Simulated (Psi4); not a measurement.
# MP2/def2-TZVPD (Cholesky decomposition, core potential, density fitting for correlation, cholesky tolerance 1e-05, sweep point 7) run of SnTe (SMILES [Sn][Te])

What is the vertical electron affinity of SnTe at MP2/def2-TZVPD (Cholesky decomposition, core potential, density fitting for correlation, cholesky tolerance 1e-05, sweep point 7)? 

The calculation is run with Psi4 1.11.

2 further runs of the same task are left out: 2 set aside as unsound or not needed.

## 1. The structure to begin with

The species is SnTe (2 atoms), meant as a singlet with charge 0. SMILES: `[Sn][Te]`. The shape comes from GFN2-xTB, which is rough for such elements, and wasn't checked as a minimum.

Bond lengths: Sn1–Te2 2.537 Å.

## 2. A single-point energy at MP2/def2-TZVPD (Cholesky decomposition, core potential, density fitting for correlation, cholesky tolerance 1e-05, sweep point 7)

input.in

```
memory 1.6 GB

molecule system {
  0 1
  Sn     0.00000000     0.00000000     0.00000000
  Te     0.00000000     0.00000000     4.79380054
  units au
  symmetry c1
}

set {
  puream             true
  scf_type           cd
  num_frozen_docc    8
  cholesky_tolerance 1e-05
}

e_tot, wfn = energy('mp2/def2-TZVPD', return_wfn=True)
print_variables()
```

Launch:

```bash
$ psi4 -i input.in -o input.out -n 1
```

input.out (excerpt; [...] marks lines left out):

```text
[...]
    !!!  WARNING: ECP capability is in beta. Please check occupations closely.  !!!
[...]
  Running in c1 symmetry.
[...]
  Nuclear repulsion =  110.142254687968304
[...]
  Multiplicity = 1
[...]
  Nalpha       = 23
  Nbeta        = 23
[...]
    Number of basis functions: 115
[...]
   @RHF iter   1:  -479.71358924798443   -2.63392e+00   9.71744e-03 DIIS/ADIIS
[...]
   @RHF iter  16:  -480.41373101394890   -4.88853e-12   2.94813e-09 DIIS
[...]
    Orbital Energies [Eh]
    ---------------------
    Doubly Occupied:
       1A     -7.085968     2A     -5.898278     3A     -5.052609
       4A     -5.051591     5A     -5.051591     6A     -4.087308
       7A     -4.087308     8A     -4.079157     9A     -1.909403
      10A     -1.907442    11A     -1.907442    12A     -1.906188
      13A     -1.906182    14A     -1.354627    15A     -1.354624
      16A     -1.345811    17A     -1.345787    18A     -1.345786
      19A     -0.772694    20A     -0.532179    21A     -0.328648
      22A     -0.308393    23A     -0.308392
[...]
  @RHF Final Energy:  -480.41373101394890
   => Energetics <=
    Nuclear Repulsion Energy =            110.1422546879683040
    One-Electron Energy =               -1063.2571575958638732
    Two-Electron Energy =                 472.7011718939467073
    Total Energy =                       -480.4137310139489045
[...]
 Multipole Moments:
 ------------------------------------------------------------------------------------
     Multipole            Electronic (a.u.)      Nuclear  (a.u.)        Total (a.u.)
 ------------------------------------------------------------------------------------
 L = 1.  Multiply by 2.5417464519 to convert [e a0] to [Debye]
 Dipole X            :         -0.0000003            0.0000000           -0.0000003
 Dipole Y            :         -0.0000001            0.0000000           -0.0000001
 Dipole Z            :         -1.7128574            0.3783470           -1.3345104
 Magnitude           :                                                    1.3345104
[...]
```

Wall time 23 s (1 thread of Intel Xeon Platinum 8175M at 2.50GHz (Skylake/Cascade Lake), shared host); peak memory 0.3 GiB.

## 3. The doublet anion at the same level

job.in

```
memory 1600 MB

molecule molecule1 {
  -1 2
  Sn     0.00000000     0.00000000     0.00000000
  Te     0.00000000     0.00000000     4.79380054
  units bohr
  symmetry c1
}

set {
  reference          uhf
  puream             true
  scf_type           cd
  num_frozen_docc    8
  cholesky_tolerance 1e-05
  maxiter            150
}

E, wfn = energy('mp2/def2-TZVPD', return_wfn=True)
```

Launch:

```bash
$ psi4 -n 1 job.in job.out
```

job.out (excerpt; [...] marks lines left out):

```text
[...]
    !!!  WARNING: ECP capability is in beta. Please check occupations closely.  !!!
[...]
  Running in c1 symmetry.
[...]
  Nuclear repulsion =  110.142254687968304
[...]
  Multiplicity = 2
[...]
  Nalpha       = 24
  Nbeta        = 23
[...]
    Number of basis functions: 115
[...]
   @UHF iter   1:  -479.56924925261200   -2.48958e+00   1.06631e-02 ADIIS/DIIS
[...]
   @UHF iter  20:  -480.44374967825684   -1.94404e-11   9.97423e-09 DIIS
[...]
   @S^2 Observed:                7.745841834E-01
[...]
    Orbital Energies [Eh]
    ---------------------
    Alpha Occupied:
       1A     -6.890833     2A     -5.680248     3A     -4.858498
       4A     -4.856989     5A     -4.855570     6A     -3.870341
       7A     -3.867698     8A     -3.862884     9A     -1.715770
      10A     -1.714287    11A     -1.711820    12A     -1.710320
      13A     -1.709944    14A     -1.136600    15A     -1.134511
      16A     -1.132504    17A     -1.129005    18A     -1.126532
      19A     -0.585618    20A     -0.360844    21A     -0.155453
      22A     -0.142760    23A     -0.124072    24A     -0.050141
    Alpha Virtual:
      25A      0.156047    26A      0.162439    27A      0.164267
[...]
  @UHF Final Energy:  -480.44374967825684
   => Energetics <=
    Nuclear Repulsion Energy =            110.1422546879683040
    One-Electron Energy =               -1072.5771618369321914
    Two-Electron Energy =                 481.9911574707070940
    Total Energy =                       -480.4437496782568360
  UHF NO Occupations:
  HONO-2 :   22  A 1.9965672
  HONO-1 :   23  A 1.9939906
[...]
 Multipole Moments:
 ------------------------------------------------------------------------------------
     Multipole            Electronic (a.u.)      Nuclear  (a.u.)        Total (a.u.)
 ------------------------------------------------------------------------------------
 L = 1.  Multiply by 2.5417464519 to convert [e a0] to [Debye]
 Dipole X            :          0.0000002            0.0000000            0.0000002
 Dipole Y            :          0.0000002            0.0000000            0.0000002
 Dipole Z            :         -0.8545923            0.3783470           -0.4762452
 Magnitude           :                                                    0.4762452
[...]
```

Wall time 25 s (1 thread of Intel Xeon Platinum 8175M at 2.50GHz (Skylake/Cascade Lake), shared host); peak memory 0.3 GiB.

## 4. Outcome

Level: MP2/def2-TZVPD (Cholesky decomposition, core potential, density fitting for correlation, cholesky tolerance 1e-05, sweep point 7), 8 core orbitals frozen.

| quantity | value |
| --- | --- |
| singlet SnTe: total energy | -481.17475 Eh |
| singlet SnTe: HOMO energy (Hartree–Fock orbitals) | -8.39 eV |
| singlet SnTe: LUMO energy (Hartree–Fock orbitals) | -0.24 eV |
| singlet SnTe: HOMO–LUMO gap (Hartree–Fock orbitals) | 8.15 eV |
| singlet SnTe: correlation energy (8 core orbitals frozen) | -761.0 mEh |
| doublet anion: total energy | -481.20521 Eh |
| doublet anion: HOMO energy (Hartree–Fock orbitals) (highest over α and β) | -1.36 eV |
| doublet anion: LUMO energy (Hartree–Fock orbitals) (lowest over α and β) | 4.25 eV |
| doublet anion: correlation energy (8 core orbitals frozen) | -761.5 mEh |
| doublet anion: ⟨S²⟩ of the reference determinant | 0.775 |
| vertical electron affinity (to the doublet anion) | 0.829 eV |

In words: At fixed nuclei the extra electron is bound by 0.83 eV (19.1 kcal/mol).
